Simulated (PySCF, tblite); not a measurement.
# C₅H₁₂OSe: geometry, infrared bands and NMR shifts

Wanted: the infrared bands and NMR shifts of C₅H₁₂OSe (`CC[Se]CCOC`), by calculation.

Programs: tblite 0.8.0 and PySCF 2.14.0, with density-fitted response routines of our own. Each step states its level of theory. These are calculated values for one molecule in the gas phase, unless marked as measured. Atoms are numbered from 0 throughout.

### 1 The starting structure

19 atoms, charge 0, multiplicity 1; geometry from: force field or distance geometry start.

Bonds of the start (Å): C0–C1 1.52, C1–Se2 1.96, Se2–C3 1.97, C3–C4 1.51, C4–O5 1.40, O5–C6 1.42, C0–H7 1.11, C0–H8 1.12, C0–H9 1.12, C1–H10 1.11, C1–H11 1.10, C3–H12 1.12, C3–H13 1.10, C4–H14 1.11, C4–H15 1.12, C6–H16 1.12, C6–H17 1.09, C6–H18 1.12.

### 2 Geometry optimisation with GFN2-xTB

Job settings and geometry (Å):

```
{"job": {"kind": "relax", "xc": "GFN2-xTB", "basis": "xTB"}, "charge": 0, "multiplicity": 1}
C     -2.695800     0.487400     0.657900
C     -2.497300    -1.011100     0.546100
Se    -0.601700    -1.511000     0.621700
C      0.200900    -0.622700    -0.944700
C      1.301500     0.250000    -0.383500
O      2.272700    -0.486200     0.304700
C      3.203500     0.495000     0.728100
H     -2.185400     0.930300     1.543000
H     -2.349700     0.937000    -0.308900
H     -3.808300     0.627200     0.722700
H     -2.928600    -1.383300    -0.402500
H     -2.994700    -1.503000     1.398100
H     -0.569300     0.041900    -1.414300
H      0.544100    -1.395300    -1.641400
H      0.899600     0.996300     0.340200
H      1.797700     0.866200    -1.176600
H      3.600800     0.990400    -0.198400
H      2.746300     1.272000     1.345800
H      4.053900     0.028300     1.284800
```

Launch:

```
> OMP_NUM_THREADS=1 python probes_run.py task.json out
```

The driver reads the jobs from task.json and runs them one after another.

The program printed:

```text
step      E/eV     max force
  0    -653.84444    1.393
  1    -653.96866    0.818
  2    -654.03240    0.469
  3    -654.06510    0.474
  4    -654.10198    0.424
  5    -654.12603    0.446
  6    -654.14680    0.294
  7    -654.16310    0.289
  8    -654.18037    0.309
  9    -654.19491    0.228
 10    -654.20578    0.225
 11    -654.21338    0.209
 12    -654.22033    0.261
 13    -654.22767    0.204
 14    -654.23374    0.185
 15    -654.23763    0.145
 16    -654.24021    0.131
 17    -654.24226    0.106
 18    -654.24412    0.128
 19    -654.24621    0.154
 20    -654.24876    0.194
 21    -654.25147    0.186
 22    -654.25350    0.102
 23    -654.25476    0.114
 24    -654.25587    0.115
 25    -654.25708    0.117
 26    -654.25811    0.082
 27    -654.25883    0.052
 28    -654.25938    0.059
 29    -654.25997    0.087
 30    -654.26059    0.085
 31    -654.26112    0.053
 32    -654.26157    0.063
 33    -654.26211    0.075
 34    -654.26285    0.091
 35    -654.26364    0.078
 36    -654.26426    0.051
 37    -654.26470    0.046
 38    -654.26515    0.059
 39    -654.26569    0.067
 40    -654.26623    0.053
 41    -654.26669    0.062
 42    -654.26717    0.062
 43    -654.26779    0.088
 44    -654.26849    0.079
 45    -654.26913    0.057
 46    -654.26966    0.050
 47    -654.27019    0.056
 48    -654.27086    0.072
 49    -654.27173    0.086
 50    -654.27262    0.078
 51    -654.27346    0.062
 52    -654.27422    0.077
 53    -654.27482    0.060
 54    -654.27529    0.053
 55    -654.27565    0.050
 56    -654.27592    0.055
 57    -654.27618    0.047
 58    -654.27640    0.029
 59    -654.27656    0.029
 60    -654.27666    0.024
 61    -654.27674    0.022
 62    -654.27683    0.021
 63    -654.27693    0.021
 64    -654.27706    0.026
 65    -654.27721    0.026
 66    -654.27737    0.030
 67    -654.27759    0.034
 68    -654.27787    0.035
 69    -654.27818    0.038
 70    -654.27849    0.043
 71    -654.27873    0.036
 72    -654.27891    0.026
 73    -654.27905    0.027
 74    -654.27916    0.029
 75    -654.27926    0.032
 76    -654.27937    0.025
 77    -654.27945    0.017
 78    -654.27950    0.016
 79    -654.27955    0.020
 80    -654.27961    0.020
 81    -654.27969    0.022
 82    -654.27980    0.023
 83    -654.27992    0.027
 84    -654.28007    0.032
 85    -654.28027    0.034
 86    -654.28050    0.040
 87    -654.28070    0.027
 88    -654.28085    0.025
 89    -654.28098    0.025
 90    -654.28114    0.036
 91    -654.28130    0.035
 92    -654.28143    0.025
 93    -654.28151    0.022
 94    -654.28158    0.018
 95    -654.28166    0.024
 96    -654.28173    0.017
 97    -654.28177    0.013
 98    -654.28181    0.012
 99    -654.28185    0.016
100    -654.28190    0.017
101    -654.28198    0.017
102    -654.28205    0.022
103    -654.28213    0.025
104    -654.28226    0.027
105    -654.28249    0.036
106    -654.28295    0.053
107    -654.28376    0.075
108    -654.28503    0.095
109    -654.28682    0.113
110    -654.28561    0.178
111    -654.28832    0.236
112    -654.28939    0.110
113    -654.29097    0.047
114    -654.29185    0.065
115    -654.29247    0.084
116    -654.29354    0.057
117    -654.29393    0.070
118    -654.29434    0.058
119    -654.29492    0.048
120    -654.29578    0.083
121    -654.29630    0.098
122    -654.29713    0.074
123    -654.29782    0.051
124    -654.29837    0.044
125    -654.29890    0.075
126    -654.29952    0.049
127    -654.29999    0.033
128    -654.30029    0.034
129    -654.30045    0.037
130    -654.30066    0.035
131    -654.30099    0.034
132    -654.30113    0.038
133    -654.30131    0.032
134    -654.30150    0.042
135    -654.30174    0.044
136    -654.30209    0.059
137    -654.30275    0.073
138    -654.30356    0.082
139    -654.30453    0.076
140    -654.30544    0.068
141    -654.30613    0.064
142    -654.30673    0.055
143    -654.30720    0.056
144    -654.30761    0.050
145    -654.30798    0.035
146    -654.30829    0.041
147    -654.30859    0.034
148    -654.30880    0.028
149    -654.30893    0.026
150    -654.30903    0.028
151    -654.30912    0.029
152    -654.30921    0.021
153    -654.30928    0.019
154    -654.30933    0.015
155    -654.30937    0.011
156    -654.30939    0.009
```

Hardware: 1 thread of Arm Neoverse V1, shared host.

The steps of the relaxation: (not every step is listed)

| step | energy from step 0 (eV) | largest force (eV/Å) |
| --- | --- | --- |
| 0 | 0.0000 | 1.3931 |
| 1 | -0.1242 | 0.8179 |
| 2 | -0.1880 | 0.4687 |
| 3 | -0.2207 | 0.4743 |
| 4 | -0.2575 | 0.4243 |
| 5 | -0.2816 | 0.4460 |
| 6 | -0.3024 | 0.2939 |
| 7 | -0.3187 | 0.2887 |
| 8 | -0.3359 | 0.3086 |
| 22 | -0.4091 | 0.1023 |
| 36 | -0.4198 | 0.0509 |
| 50 | -0.4282 | 0.0784 |
| 64 | -0.4326 | 0.0265 |
| 78 | -0.4351 | 0.0162 |
| 92 | -0.4370 | 0.0252 |
| 106 | -0.4385 | 0.0526 |
| 120 | -0.4513 | 0.0826 |
| 134 | -0.4571 | 0.0422 |
| 148 | -0.4644 | 0.0282 |
| 151 | -0.4647 | 0.0293 |
| 152 | -0.4648 | 0.0210 |
| 153 | -0.4648 | 0.0188 |
| 154 | -0.4649 | 0.0149 |
| 155 | -0.4649 | 0.0110 |
| 156 | -0.4650 | 0.0091 |

Close pairs (by a distance rule), those that changed most:

| bond | before (Å) | after (Å) | change (Å) |
| --- | --- | --- | --- |
| C0–H9 | 1.123 | 1.089 | -0.034 |
| C0–H8 | 1.121 | 1.088 | -0.033 |
| C3–H12 | 1.120 | 1.089 | -0.031 |
| C6–H18 | 1.118 | 1.088 | -0.031 |
| C0–H7 | 1.114 | 1.087 | -0.026 |
| C6–H16 | 1.123 | 1.097 | -0.026 |
| C1–Se2 | 1.962 | 1.981 | +0.019 |
| C4–H15 | 1.120 | 1.102 | -0.019 |

The next job starts from the end point, and lists it.

### 3 Vibrational analysis with GFN2-xTB

Job settings and geometry (Å):

```
{"job": {"kind": "ir", "xc": "GFN2-xTB", "basis": "xTB"}, "charge": 0, "multiplicity": 1}
C     -3.160073     0.253708     0.594333
C     -2.362315    -1.034539     0.639123
Se    -0.447637    -0.756201     1.063193
C      0.097577    -0.157816    -0.733018
C      1.440356     0.520860    -0.567356
O      2.164267    -0.272422     0.341568
C      3.420583     0.249009     0.682084
H     -3.126739     0.753463     1.559543
H     -2.764364     0.934753    -0.156606
H     -4.199284     0.041270     0.347559
H     -2.397170    -1.562576    -0.315585
H     -2.741404    -1.695907     1.418603
H     -0.653714     0.520594    -1.135685
H      0.179692    -1.044625    -1.362484
H      1.310521     1.536278    -0.161374
H      1.972482     0.599068    -1.528886
H      4.071920     0.313893    -0.198661
H      3.330206     1.246275     1.129763
H      3.855293    -0.435836     1.406753
```

The program printed:

```text
mode    cm-1     km/mol
  1      32.3      0.58
  2      70.5      1.66
  3      89.0      3.23
  4     100.0      6.15
  5     144.1      0.42
  6     183.5      3.46
  7     224.3      1.99
  8     229.4      2.67
  9     269.9      1.22
 10     308.5      3.79
 11     477.1      1.52
 12     532.8     14.96
 13     595.4     13.15
 14     747.4     13.99
 15     796.1      4.33
 16     949.1     23.81
 17     980.9      5.89
 18     993.3      6.46
 19    1001.9      7.35
 20    1055.5     19.24
 21    1070.5      0.80
 22    1119.2     16.02
 23    1127.6     66.49
 24    1136.0     11.83
 25    1178.8     11.45
 26    1194.5      5.63
 27    1223.7     12.14
 28    1232.1     31.93
 29    1235.4     25.06
 30    1337.8      9.46
 31    1404.8      2.24
 32    1404.9      2.66
 33    1423.3      4.14
 34    1440.6      0.10
 35    1467.2      6.49
 36    1484.6      6.57
 37    1490.4      0.27
 38    1492.1      4.08
 39    1495.4      1.33
 40    2836.9     75.07
 41    2870.4     52.77
 42    2898.8     54.33
 43    2921.2     59.18
 44    2956.4     21.20
 45    2966.0     25.37
 46    2977.8     11.04
 47    2982.7     21.06
 48    3013.2     49.01
 49    3025.8     30.76
 50    3035.6     11.40
 51    3040.4     18.12
```

Which atoms move in the most intense modes:

| cm⁻¹ | km/mol | atoms |
| --- | --- | --- |
| 1128 | 66.5 | O5 41 %, C6 27 %, C4 10 % |
| 1232 | 31.9 | H11 52 %, C1 16 %, H10 14 % |
| 2837 | 75.1 | H15 58 %, H14 33 % |
| 2870 | 52.8 | H14 60 %, H15 36 % |
| 2899 | 54.3 | H16 57 %, H17 34 % |
| 2921 | 59.2 | H17 59 %, H16 37 % |
| 3013 | 49.0 | H9 85 % |
| 3026 | 30.8 | H8 83 % |

### 4 Shielding tensors: PBE0/pcSseg-1

The job, as its differences from that of step 3:

```diff
@@ -1,2 +1,2 @@
-{"job": {"kind": "ir", "xc": "GFN2-xTB", "basis": "xTB"}, "charge": 0, "multiplicity": 1}
+{"job": {"kind": "nmr", "xc": "PBE0", "basis": "pcSseg-1"}, "charge": 0, "multiplicity": 1}
 C     -3.160073     0.253708     0.594333
```

Method: GIAO PBE0/pcSseg-1 NMR shielding, non-relativistic, gas phase.

The program printed:

```text
coarse grid: 68080 points
cycle   1  E = -2673.5361270080  dE = -4.379e-01  |g| = 8.572e-01  |ddm| = 3.780e+00
cycle   2  E = -2673.4800798526  dE =  5.605e-02  |g| = 8.872e-01  |ddm| = 1.202e+00
cycle   3  E = -2673.6028320701  dE = -1.228e-01  |g| = 2.391e-01  |ddm| = 8.766e-01
cycle   4  E = -2673.6120861134  dE = -9.254e-03  |g| = 4.566e-02  |ddm| = 1.609e-01
cycle   5  E = -2673.6123628793  dE = -2.768e-04  |g| = 1.466e-02  |ddm| = 4.081e-02
cycle   6  E = -2673.6124169796  dE = -5.410e-05  |g| = 3.292e-03  |ddm| = 1.819e-02
cycle   7  E = -2673.6124197036  dE = -2.724e-06  |g| = 1.085e-03  |ddm| = 4.096e-03
final grid: 144792 points
cycle   8  E = -2673.6124433610  dE =  1.053e-07  |g| = 1.334e-03  |ddm| = 2.360e-03
cycle   9  E = -2673.6124430354  dE =  3.256e-07  |g| = 1.740e-03  |ddm| = 2.522e-03
cycle  10  E = -2673.6124437920  dE = -7.566e-07  |g| = 1.673e-04  |ddm| = 1.513e-03
cycle  11  E = -2673.6124437992  dE = -7.130e-09  |g| = 1.347e-05  |ddm| = 1.489e-04
cycle  12  E = -2673.6124437992  dE = -2.910e-11  |g| = 4.950e-06  |ddm| = 1.164e-05
converged SCF energy = -2673.6124437992

GIAO shielding tensors (ppm)
atom      isotropic    diamagn.    paramagn.     s11        s22        s33       span
  0 C      168.077     246.455     -78.378    146.533    170.520    187.179     40.646
  1 C      157.857     249.432     -91.575    144.704    154.745    174.121     29.417
  2 Se    1531.563    2999.951   -1468.387   1188.175   1420.485   1986.030    797.855
  3 C      151.410     249.885     -98.475    114.607    166.160    173.463     58.856
  4 C      113.481     246.514    -133.033     86.148     99.699    154.596     68.448
  5 O      298.088     402.001    -103.913    264.041    305.983    324.241     60.200
  6 C      126.009     241.133    -115.124     94.217     98.753    185.058     90.841
  7 H       30.464      29.506       0.958     26.096     28.805     36.490     10.394
  8 H       30.428      30.776      -0.349     25.318     30.808     35.157      9.839
  9 H       30.317      26.778       3.539     24.837     27.109     39.005     14.167
 10 H       29.426      31.668      -2.242     23.140     28.621     36.516     13.376
 11 H       29.582      30.769      -1.187     22.777     28.340     37.630     14.852
 12 H       29.393      32.610      -3.217     23.246     29.396     35.538     12.292
 13 H       28.283      31.824      -3.541     22.799     26.436     35.615     12.816
 14 H       28.379      31.961      -3.582     24.239     28.122     32.776      8.537
 15 H       27.953      30.557      -2.604     23.967     26.806     33.087      9.120
 16 H       28.367      26.934       1.434     24.222     25.572     35.308     11.086
 17 H       28.506      28.176       0.330     24.340     26.347     34.832     10.492
 18 H       27.861      27.808       0.053     23.572     25.236     34.775     11.203
```

Run time: 44 s. Hardware: 1 thread of Arm Neoverse V1, shared host; peak memory 1 GiB.

The references, computed at this level on geometries of the same kind, shield at (ppm): 1H TMS 31.72, 13C TMS 186.9, 17O H2O 336.1, 77Se Me2Se 1758. Their shielding less the atom's gives the shift. The references are single molecules in the gas phase, so shifts against H2O, NH3, PH3, H3PO4 or CFCl3 are not on the usual liquid scales and can be off by tens of ppm. Atoms listed in one row are averaged.

| atoms | environment | σ (ppm) | δ (ppm) |
| --- | --- | --- | --- |
| C4 | sp3 CH2 bonded to O | 113.5 | 73.4 |
| C6 | methyl carbon bonded to O | 126.0 | 60.9 |
| C3 | sp3 CH2 bonded to Se | 151.4 | 35.5 |
| C1 | sp3 CH2 bonded to Se | 157.9 | 29.1 |
| C0 | methyl carbon | 168.1 | 18.8 |
| H14, H15 | hydrogen on an sp3 CH2 bonded to O | 28.17 | 3.55 |
| H16, H17, H18 | hydrogen on a methyl carbon bonded to O | 28.24 | 3.47 |
| H12, H13 | hydrogen on an sp3 CH2 bonded to Se | 28.84 | 2.88 |
| H10, H11 | hydrogen on an sp3 CH2 bonded to Se | 29.50 | 2.21 |
| H7, H8, H9 | hydrogen on a methyl carbon | 30.40 | 1.31 |
| Se2 | selenium bonded to 2 C | 1532 | 227 |
| O5 | ether oxygen | 298.1 | 38.0 |

Charges from the same density, by scheme (e):

| atoms | Mulliken | IAO | Hirshfeld | ESP fit |
| --- | --- | --- | --- | --- |
| C0 | -0.25 | -0.41 | -0.13 | -0.04 |
| C1 | -0.34 | -0.37 | -0.09 | -0.02 |
| Se2 | -0.09 | 0.13 | 0.02 | -0.18 |
| C3 | -0.30 | -0.37 | -0.09 | -0.65 |
| C4 | 0.08 | -0.04 | 0.00 | 0.13 |
| O5 | -0.52 | -0.39 | -0.13 | -0.18 |
| C6 | -0.02 | -0.20 | -0.04 | -0.18 |

Mayer bond orders: C0–C1 1.02, C1–Se2 1.02, Se2–C3 1.00, C3–C4 1.03, C4–O5 0.92, O5–C6 0.93.

The fields below are evaluated on a grid from the run's orbitals.

Frontier orbitals at PBE0/pcSseg-1, with the share of their density that lies nearest to each atom:

| orbital | energy (eV) | lies on |
| --- | --- | --- |
| HOMO | -5.73 | Se2 80 % |
| LUMO | 0.88 | Se2 41 %; C3 13 %; C1 7 % |

ELF in a plane through or near 7 of the atoms.

Ten even steps from ' ' (0.00) to '@' (1.00):
```
                                                        
                                                        
                                                        
                ..==::                                  
              ..@@@@@@..  ..==**--                      
              --@@@@@@--  ==%%@@%%                      
              ..@@@@@@++--**@@@@%%                      
        **##..  ##@@@@**%%--%%@@++          --::        
      --@@@@%%  ..====++@@--::**..      ..--%%%%..      
      **@@@@@@==::**##++##==##==....--==--==%%@@--      
      --@@@@%%++##--++--  **++--==**--++**::++**..      
        ::++**--##++%%++  ----==--%%::..++..            
        ::##@@%%--**%%--..--++**::##++##**::            
        ##@@@@@@..::==  ::**::::----++%%@@++            
        %%@@@@@@..      ::%%%%**++  ::%%@@**            
        ==@@@@@@        ::**##**::    ==##--            
          ::++--        ..--==::..                      
                                                        
                                                        
                                                        
```
The map spans 13.5 Å across and 8.5 Å up, centred on the molecule. Atoms in the plane (x, y in Å): C1 (2.5, -0.6), Se2 (0.6, -1.1), C3 (-0.1, 0.8), O5 (-2.1, -0.5), H15 (-2.1, 1.6), H16 (-4.1, 0.1), H18 (-3.7, -1.6).

On the surface of density 0.002 e/bohr³ the electrostatic potential runs from -1.51 V near O5 to 0.79 V near H12.

### 5 Summary of results

| quantity | value |
| --- | --- |
| strongest single infrared mode (GFN2-xTB) | 2837 cm⁻¹, 75 km/mol |
| zero-point energy (GFN2-xTB) | 100.4 kcal/mol |
| 13C shifts against TMS (PBE0/pcSseg-1) | 73.4, 60.9, 35.5, 29.1, 18.8 ppm |
| 1H shifts against TMS (PBE0/pcSseg-1, means over atoms taken as alike) | 3.55, 3.47, 2.88, 2.21, 1.31 ppm |
| 77Se shifts against Me2Se (PBE0/pcSseg-1) | 227 ppm |
| 17O shifts against H2O (PBE0/pcSseg-1) | 38.0 ppm |
| surface potential, least and greatest | -1.51 V and 0.79 V |

In words: Relaxing lowered the energy by 0.465 eV in 156 steps; the close pair that moved most is C0–H9, from 1.123 to 1.089 Å. All 51 modes are real, so the xTB geometry is a minimum. The strongest single mode, at 2837 cm⁻¹, moves mainly H15 and H14. GFN2-xTB is a fitted tight-binding method: band positions and strengths are rough. Its intensities can rank the bands wrongly. C4 (sp3 CH2 bonded to O) lies farthest downfield among carbon, at 73.4 ppm; deshielded by the electronegative neighbour. H14, H15 (mean) (hydrogen on an sp3 CH2 bonded to O) lies farthest downfield among hydrogen, at 3.55 ppm; its carbon carries O, an electronegative neighbour. At PBE0/pcSseg-1: The largest span, 798 ppm, is at Se2, where the paramagnetic term is -1468 ppm. Spin-orbit coupling is left out, which matters for shieldings and couplings at and beside the heavy atoms.
